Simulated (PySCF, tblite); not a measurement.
# C2H9B3S2: geometry, infrared bands and NMR shifts

Aim: predict the infrared bands and NMR shifts of C2H9B3S2 (`BSBCBSC`).

Computed with tblite 0.8.0 and PySCF 2.14.0, with density-fitted response routines of our own, on a single molecule in the gas phase. Atoms are numbered from 0 throughout.

## Step 1: Starting geometry

16 atoms, charge 0, multiplicity 1; geometry from: force field or distance geometry start.

Bonds of the start (Å): B0–S1 1.87, S1–B2 1.89, B2–C3 1.59, C3–B4 1.58, B4–S5 1.89, S5–C6 1.82, B0–H7 1.18, B0–H8 1.18, B2–H9 1.17, C3–H10 1.11, C3–H11 1.12, B4–H12 1.18, C6–H13 1.11, C6–H14 1.11, C6–H15 1.11.

## Step 2: Relaxing the molecule with GFN2-xTB

What the job is given:

```
{"job": {"kind": "relax", "xc": "GFN2-xTB", "basis": "xTB"}, "charge": 0, "multiplicity": 1}
B      0.992100     1.958900    -1.185700
S      1.660700     1.379800     0.459000
B      1.917400    -0.391000    -0.152800
C      0.870600    -1.529800     0.203200
B     -0.525800    -1.299600    -0.503000
S     -2.134600    -1.348300     0.480000
C     -2.158600     0.448200     0.786200
H     -0.169700     1.913300    -1.396500
H      1.722200     2.377400    -2.008900
H      2.918200    -0.672700    -0.687100
H      1.278800    -2.512700    -0.128500
H      0.726500    -1.573500     1.313600
H     -0.577500    -1.194300    -1.676800
H     -3.054000     0.691400     1.388200
H     -2.214100     1.007400    -0.168700
H     -1.259500     0.754300     1.370200
```

On the command line:

```sh
$ OMP_NUM_THREADS=1 python probes_run.py task.json out
```

This one command runs all jobs of the session in turn.

The log of the run:

```text
step      E/eV     max force
  0    -518.31470    1.310
  1    -518.39511    0.969
  2    -518.45098    0.366
  3    -518.46344    0.279
  4    -518.47764    0.286
  5    -518.48343    0.297
  6    -518.50180    0.330
  7    -518.51513    0.321
  8    -518.53043    0.371
  9    -518.54981    0.483
 10    -518.57844    0.547
 11    -518.61923    0.616
 12    -518.68070    0.696
 13    -518.75157    0.590
 14    -518.81515    0.507
 15    -518.85455    0.516
 16    -518.87791    0.838
 17    -518.91822    0.459
 18    -518.94852    0.340
 19    -518.97143    0.340
 20    -518.98538    0.326
 21    -519.01212    0.420
 22    -519.04541    0.579
 23    -519.10482    0.719
 24    -519.16921    0.606
 25    -519.21306    0.832
 26    -519.23949    1.021
 27    -519.30584    0.742
 28    -519.38538    0.438
 29    -519.45706    0.851
 30    -519.50153    0.659
 31    -519.54802    0.643
 32    -519.62584    0.852
 33    -519.70062    0.798
 34    -519.75929    0.437
 35    -519.74461    1.373
 36    -519.80714    0.370
 37    -519.82666    0.308
 38    -519.85962    0.244
 39    -519.86989    0.235
 40    -519.88351    0.250
 41    -519.89205    0.228
 42    -519.90157    0.244
 43    -519.90984    0.206
 44    -519.91646    0.184
 45    -519.92248    0.182
 46    -519.92758    0.189
 47    -519.93167    0.145
 48    -519.93501    0.122
 49    -519.93828    0.135
 50    -519.94224    0.197
 51    -519.94766    0.257
 52    -519.95305    0.212
 53    -519.95670    0.152
 54    -519.95907    0.124
 55    -519.96089    0.118
 56    -519.96251    0.125
 57    -519.96378    0.089
 58    -519.96455    0.081
 59    -519.96515    0.072
 60    -519.96598    0.097
 61    -519.96732    0.105
 62    -519.96918    0.140
 63    -519.97122    0.139
 64    -519.97313    0.094
 65    -519.97494    0.123
 66    -519.97677    0.104
 67    -519.97846    0.110
 68    -519.97975    0.090
 69    -519.98062    0.053
 70    -519.98128    0.062
 71    -519.98195    0.057
 72    -519.98281    0.071
 73    -519.98396    0.081
 74    -519.98542    0.094
 75    -519.98707    0.095
 76    -519.98865    0.085
 77    -519.99002    0.080
 78    -519.99128    0.079
 79    -519.99251    0.087
 80    -519.99385    0.087
 81    -519.99556    0.105
 82    -519.99801    0.110
 83    -520.00131    0.156
 84    -520.00546    0.169
 85    -520.00962    0.189
 86    -520.01455    0.187
 87    -520.01807    0.158
 88    -520.02123    0.110
 89    -520.02307    0.108
 90    -520.02515    0.110
 91    -520.02598    0.113
 92    -520.02690    0.097
 93    -520.02763    0.060
 94    -520.02836    0.057
 95    -520.02884    0.062
 96    -520.02955    0.062
 97    -520.03022    0.057
 98    -520.03107    0.073
 99    -520.03214    0.075
100    -520.03336    0.066
101    -520.03448    0.062
102    -520.03538    0.057
103    -520.03607    0.062
104    -520.03654    0.050
105    -520.03697    0.047
106    -520.03741    0.049
107    -520.03791    0.046
108    -520.03835    0.051
109    -520.03871    0.041
110    -520.03898    0.037
111    -520.03925    0.050
112    -520.03958    0.052
113    -520.03997    0.046
114    -520.04034    0.037
115    -520.04066    0.041
116    -520.04097    0.052
117    -520.04139    0.062
118    -520.04206    0.075
119    -520.04302    0.100
120    -520.04437    0.090
121    -520.04470    0.146
122    -520.04652    0.077
123    -520.04724    0.070
124    -520.04791    0.064
125    -520.04851    0.067
126    -520.04946    0.069
127    -520.05022    0.060
128    -520.05117    0.083
129    -520.05213    0.089
130    -520.05338    0.098
131    -520.05486    0.092
132    -520.05639    0.158
133    -520.05842    0.110
134    -520.06011    0.079
135    -520.06114    0.079
136    -520.06186    0.056
137    -520.06235    0.067
138    -520.06261    0.032
139    -520.06274    0.043
140    -520.06291    0.036
141    -520.06308    0.033
142    -520.06321    0.029
143    -520.06335    0.031
144    -520.06349    0.040
145    -520.06363    0.032
146    -520.06373    0.020
147    -520.06378    0.015
148    -520.06380    0.016
149    -520.06381    0.011
150    -520.06383    0.009
```

Hardware: 1 thread of Arm Neoverse N1, shared host.

Relaxation path: (not every step is listed)

| step | energy from step 0 (eV) | largest force (eV/Å) |
| --- | --- | --- |
| 0 | 0.0000 | 1.3103 |
| 1 | -0.0804 | 0.9693 |
| 2 | -0.1363 | 0.3661 |
| 3 | -0.1487 | 0.2794 |
| 4 | -0.1629 | 0.2865 |
| 5 | -0.1687 | 0.2968 |
| 6 | -0.1871 | 0.3300 |
| 7 | -0.2004 | 0.3215 |
| 8 | -0.2157 | 0.3711 |
| 21 | -0.6974 | 0.4200 |
| 34 | -1.4446 | 0.4366 |
| 47 | -1.6170 | 0.1449 |
| 60 | -1.6513 | 0.0971 |
| 73 | -1.6693 | 0.0809 |
| 86 | -1.6998 | 0.1869 |
| 99 | -1.7174 | 0.0750 |
| 112 | -1.7249 | 0.0523 |
| 125 | -1.7338 | 0.0675 |
| 138 | -1.7479 | 0.0319 |
| 145 | -1.7489 | 0.0325 |
| 146 | -1.7490 | 0.0202 |
| 147 | -1.7491 | 0.0153 |
| 148 | -1.7491 | 0.0158 |
| 149 | -1.7491 | 0.0110 |
| 150 | -1.7491 | 0.0087 |

Distances of close pairs at the start and the end, largest changes first:

| bond | before (Å) | after (Å) | change (Å) |
| --- | --- | --- | --- |
| B4–S5 | 1.886 | 1.756 | -0.130 |
| B0–S1 | 1.867 | 1.765 | -0.103 |
| S1–B2 | 1.891 | 1.807 | -0.084 |
| C3–H11 | 1.121 | 1.090 | -0.031 |
| C6–H15 | 1.115 | 1.085 | -0.030 |
| C3–H10 | 1.115 | 1.091 | -0.024 |
| C6–H14 | 1.108 | 1.084 | -0.024 |
| C6–H13 | 1.106 | 1.085 | -0.021 |

The end geometry stands in the next job.

## Step 3: Vibrational analysis with GFN2-xTB

What the job is given:

```
{"job": {"kind": "ir", "xc": "GFN2-xTB", "basis": "xTB"}, "charge": 0, "multiplicity": 1}
B      1.635063     2.578199    -1.447653
S      0.823002     1.618121    -0.209352
B      1.267746    -0.099996    -0.550769
C      0.683372    -1.248585     0.341334
B     -0.567292    -1.852385    -0.432722
S     -2.231542    -1.349176    -0.184343
C     -2.183356    -0.057634     1.110610
H      1.469526     3.732677    -1.417367
H      2.307782     2.063319    -2.250369
H      1.958004    -0.325150    -1.467906
H      1.419566    -2.045259     0.454500
H      0.405924    -0.890238     1.332348
H     -0.425735    -2.674334    -1.253217
H     -3.183988     0.355689     1.175026
H     -1.474676     0.715096     0.834131
H     -1.910996    -0.511399     2.058154
```

The log of the run:

```text
mode    cm-1     km/mol
  1      48.2      0.81
  2      52.6      2.76
  3      87.3      2.45
  4     143.4      0.38
  5     147.9      1.05
  6     179.3      0.95
  7     225.9      1.15
  8     259.3      1.59
  9     289.0      0.76
 10     337.8      2.30
 11     364.4      0.74
 12     653.2     10.86
 13     668.4     20.70
 14     693.4     17.03
 15     707.3     74.83
 16     741.8     15.92
 17     790.8    140.15
 18     799.0     62.81
 19     825.1      5.50
 20     872.6     32.17
 21     938.1      4.91
 22     938.7      5.52
 23     956.3     70.49
 24     975.1     11.94
 25    1026.4    320.65
 26    1095.9     65.74
 27    1110.9    118.49
 28    1134.3    287.89
 29    1167.7     66.96
 30    1315.2      3.19
 31    1441.8      4.24
 32    1455.4      2.97
 33    1472.7      2.62
 34    2642.0     41.65
 35    2653.1     98.99
 36    2655.9    158.77
 37    2705.0     93.95
 38    2981.3     19.81
 39    2996.7     21.16
 40    3038.3      4.15
 41    3057.7      3.21
 42    3067.1      0.68
```

Hardware: 1 thread of Arm Neoverse N1, shared host.

The strongest bands and the atoms that carry them (share of the mass-weighted mode):

| cm⁻¹ | km/mol | atoms |
| --- | --- | --- |
| 707 | 74.8 | H12 35 %, B4 19 %, H9 13 %, B2 12 % |
| 791 | 140.2 | H7 39 %, H8 35 %, B0 25 % |
| 1026 | 320.6 | C3 28 %, B2 25 %, H10 14 %, H11 13 % |
| 1111 | 118.5 | B4 27 %, H12 19 %, H10 19 %, H11 13 % |
| 1134 | 287.9 | H11 47 %, H12 13 %, B4 12 % |
| 2653 | 99.0 | H12 67 %, H8 17 % |
| 2656 | 158.8 | H8 41 %, H7 24 %, H12 22 % |
| 2705 | 94.0 | H7 59 %, H8 30 %, B0 11 % |

## Step 4: Shielding tensors: PBE0/pcSseg-1

Settings changed since step 3:

```diff
@@ -1,2 +1,2 @@
-{"job": {"kind": "ir", "xc": "GFN2-xTB", "basis": "xTB"}, "charge": 0, "multiplicity": 1}
+{"job": {"kind": "nmr", "xc": "PBE0", "basis": "pcSseg-1"}, "charge": 0, "multiplicity": 1}
 B      1.635063     2.578199    -1.447653
```

Method: GIAO PBE0/pcSseg-1 NMR shielding, non-relativistic, gas phase.

The log of the run:

```text
coarse grid: 14264 points
cycle   1  E = -951.9974662929  dE =  5.194e-01  |g| = 3.362e-01  |ddm| = 3.509e+00
cycle   2  E = -952.0016914177  dE = -4.225e-03  |g| = 3.280e-01  |ddm| = 6.386e-01
cycle   3  E = -952.0292828402  dE = -2.759e-02  |g| = 5.355e-02  |ddm| = 3.134e-01
cycle   4  E = -952.0299799964  dE = -6.972e-04  |g| = 2.401e-02  |ddm| = 9.576e-02
cycle   5  E = -952.0301416525  dE = -1.617e-04  |g| = 5.263e-03  |ddm| = 3.331e-02
cycle   6  E = -952.0301495951  dE = -7.943e-06  |g| = 1.545e-03  |ddm| = 8.097e-03
final grid: 127880 points
cycle   7  E = -952.0719355522  dE = -5.393e-05  |g| = 1.043e-02  |ddm| = 3.566e-02
cycle   8  E = -952.0719192110  dE =  1.634e-05  |g| = 1.304e-02  |ddm| = 2.039e-02
cycle   9  E = -952.0719631899  dE = -4.398e-05  |g| = 7.542e-04  |ddm| = 1.253e-02
cycle  10  E = -952.0719633477  dE = -1.578e-07  |g| = 2.982e-04  |ddm| = 1.337e-03
cycle  11  E = -952.0719633746  dE = -2.690e-08  |g| = 7.123e-05  |ddm| = 4.092e-04
cycle  12  E = -952.0719633761  dE = -1.510e-09  |g| = 2.092e-05  |ddm| = 1.048e-04
cycle  13  E = -952.0719633762  dE = -1.132e-10  |g| = 4.916e-06  |ddm| = 2.551e-05
converged SCF energy = -952.0719633762

GIAO shielding tensors (ppm)
atom      isotropic    diamagn.    paramagn.     s11        s22        s33       span
  0 B       24.192     194.659    -170.467    -34.553    -16.154    123.284    157.837
  1 S      318.182    1061.538    -743.355     52.117    143.398    759.033    706.917
  2 B       22.119     194.747    -172.628    -34.119     -5.757    106.234    140.353
  3 C      144.531     257.453    -112.922     79.918    160.142    193.533    113.616
  4 B       35.428     193.986    -158.558    -30.768     16.209    120.844    151.612
  5 S      388.658    1057.837    -669.179     97.297    501.308    567.370    470.074
  6 C      167.747     253.245     -85.498    157.734    162.607    182.901     25.167
  7 H       24.148      29.391      -5.243     18.855     26.114     27.473      8.618
  8 H       24.110      29.297      -5.187     17.881     26.139     28.310     10.428
  9 H       24.120      31.038      -6.917     20.801     25.013     26.547      5.746
 10 H       28.768      30.443      -1.675     25.618     26.801     33.885      8.268
 11 H       28.820      34.863      -6.043     26.575     29.111     30.774      4.198
 12 H       24.764      29.232      -4.468     21.937     25.308     27.048      5.111
 13 H       29.423      29.622      -0.199     24.303     27.166     36.801     12.499
 14 H       28.208      33.368      -5.160     21.240     26.903     36.480     15.240
 15 H       29.214      31.100      -1.886     25.228     26.870     35.544     10.316
```

It took 59 s on 1 thread of Arm Neoverse N1, shared host; peak memory 0.81 GiB.

Shifts follow as δ = σ(reference) − σ, with reference shieldings (ppm) from runs at the same level and on the same kind of geometry: 1H TMS 31.72, 13C TMS 186.9, 11B BF3·OEt2 100.1, 33S CS2 504. The references are single molecules in the gas phase. Atoms listed in one row are averaged.

| atoms | environment | σ (ppm) | δ (ppm) | δ scaled to CDCl3 |
| --- | --- | --- | --- | --- |
| C3 | sp3 CH2 bonded to 2 B | 144.5 | 42.4 | 39.5 |
| C6 | methyl carbon bonded to S | 167.7 | 19.2 | 12.4 |
| H9 | hydrogen on a boron bonded to C, S | 24.12 | 7.60 | – |
| H7, H8 | hydrogen on a boron bonded to S | 24.13 | 7.59 | – |
| H12 | hydrogen on a boron bonded to C, S | 24.76 | 6.95 | – |
| H10, H11 | hydrogen on an sp3 CH2 bonded to 2 B | 28.79 | 2.92 | 2.86 |
| H13, H14, H15 | hydrogen on a methyl carbon bonded to S | 28.95 | 2.77 | 2.72 |
| B2 | boron bonded to C, S, H | 22.1 | 77.9 | – |
| B0 | boron bonded to S, 2 H | 24.2 | 75.9 | – |
| B4 | boron bonded to C, S, H | 35.4 | 64.6 | – |
| S1 | sulfur bonded to 2 B | 318 | 186 | – |
| S5 | sulfur bonded to C, B | 389 | 115 | – |

The scaled column applies a straight-line fit of computed shieldings to shifts measured in CDCl3, with any fitted terms for Cl, Br or S neighbours (root-mean-square error 0.16 ppm for H, 1.9 ppm for C).

The run also stored atomic charges by several schemes (e):

| atoms | Mulliken | IAO | Hirshfeld | ESP fit |
| --- | --- | --- | --- | --- |
| B0 | 0.08 | -0.13 | 0.10 | 0.33 |
| S1 | -0.28 | 0.10 | -0.01 | -0.27 |
| B2 | 0.20 | 0.04 | 0.14 | 0.34 |
| C3 | -0.62 | -0.54 | -0.21 | -0.56 |
| B4 | 0.13 | -0.06 | 0.09 | 0.30 |
| S5 | -0.13 | 0.16 | 0.00 | -0.25 |
| C6 | -0.41 | -0.51 | -0.12 | -0.04 |

Mayer bond orders: B0–S1 1.22, S1–B2 1.13, B2–C3 1.04, C3–B4 0.97, B4–S5 1.35, S5–C6 0.99.

Orbitals, density, ELF and potential are computed afterwards from the orbital file.

Frontier orbitals at PBE0/pcSseg-1, with the share of their density that lies nearest to each atom:

| orbital | energy (eV) | lies on |
| --- | --- | --- |
| HOMO | -7.73 | S5 68 %; B4 12 % |
| LUMO | -2.17 | B0, B2 about 27 % each; B4 9 %; H7 7 % |

ELF in a plane through or near 6 of the atoms.

Values, 10 rows by 14 columns:
```
0.00 0.00 0.00 0.00 0.00 0.00 0.00 0.00 0.00 0.00 0.00 0.00 0.00 0.00
0.00 0.00 0.00 0.00 0.00 0.00 0.00 0.00 0.00 0.00 0.00 0.00 0.00 0.00
0.00 0.00 0.00 0.00 0.23 0.67 0.01 0.05 0.03 0.04 0.00 0.00 0.00 0.00
0.00 0.00 0.00 0.01 0.92 1.00 0.45 0.40 0.62 0.17 0.05 0.00 0.00 0.00
0.00 0.02 0.97 0.95 0.03 0.56 0.12 0.69 0.73 0.51 0.52 0.18 0.00 0.00
0.00 0.03 0.72 0.75 0.65 0.57 0.74 0.02 0.04 0.39 0.21 0.05 0.00 0.00
0.00 0.06 0.86 0.83 0.67 0.55 0.89 0.34 0.98 0.40 0.38 0.01 0.00 0.00
0.00 0.11 1.00 1.00 0.09 0.50 0.51 0.30 0.78 0.93 0.91 0.02 0.00 0.00
0.00 0.00 0.07 0.24 0.00 0.00 0.00 0.00 0.02 0.62 0.57 0.00 0.00 0.00
0.00 0.00 0.00 0.00 0.00 0.00 0.00 0.00 0.00 0.00 0.00 0.00 0.00 0.00
```
The map spans 12.8 Å across and 9.9 Å up, centred on the molecule. Atoms in the plane (x, y in Å): B0 (-3.2, -0.8), B2 (-1.0, 0.9), C6 (2.0, -1.5), H7 (-3.8, -1.9), H9 (-1.7, 1.7), H14 (1.0, -1.6).

On the surface of density 0.002 e/bohr³ the electrostatic potential runs from -0.67 V near S5 to 1.13 V near B0.

## Step 5: What came out

| quantity | value |
| --- | --- |
| strongest single infrared mode (GFN2-xTB) | 1026 cm⁻¹, 321 km/mol |
| zero-point energy (GFN2-xTB) | 71.1 kcal/mol |
| 13C shifts against TMS (PBE0/pcSseg-1) | 42.4, 19.2 ppm |
| 1H shifts against TMS (PBE0/pcSseg-1, means over atoms taken as alike) | 7.60, 7.59, 6.95, 2.92, 2.77 ppm |
| 11B shifts against BF3·OEt2 (PBE0/pcSseg-1) | 77.9, 75.9, 64.6 ppm |
| 33S shifts against CS2 (PBE0/pcSseg-1) | 186, 115 ppm |
| surface potential, least and greatest | -0.67 V and 1.13 V |

The optimisation took 150 steps and gained 1.749 eV; among the close pairs (by a distance rule), B4–S5 changed most, from 1.886 to 1.756 Å. No mode is imaginary among the 42: a minimum at this level. The strongest single mode, at 1026 cm⁻¹, is carried by C3, B2, H10, H11. GFN2-xTB is a fitted tight-binding method: band positions and strengths are rough. Its intensities can rank the bands wrongly. At PBE0/pcSseg-1: The largest span, 707 ppm, is at S1, where the paramagnetic term is -743 ppm. By nearest atom (PBE0/pcSseg-1), the HOMO sits on S5 68 %; B4 12 % and the LUMO on B0, B2 about 27 % each; B4 9 %.
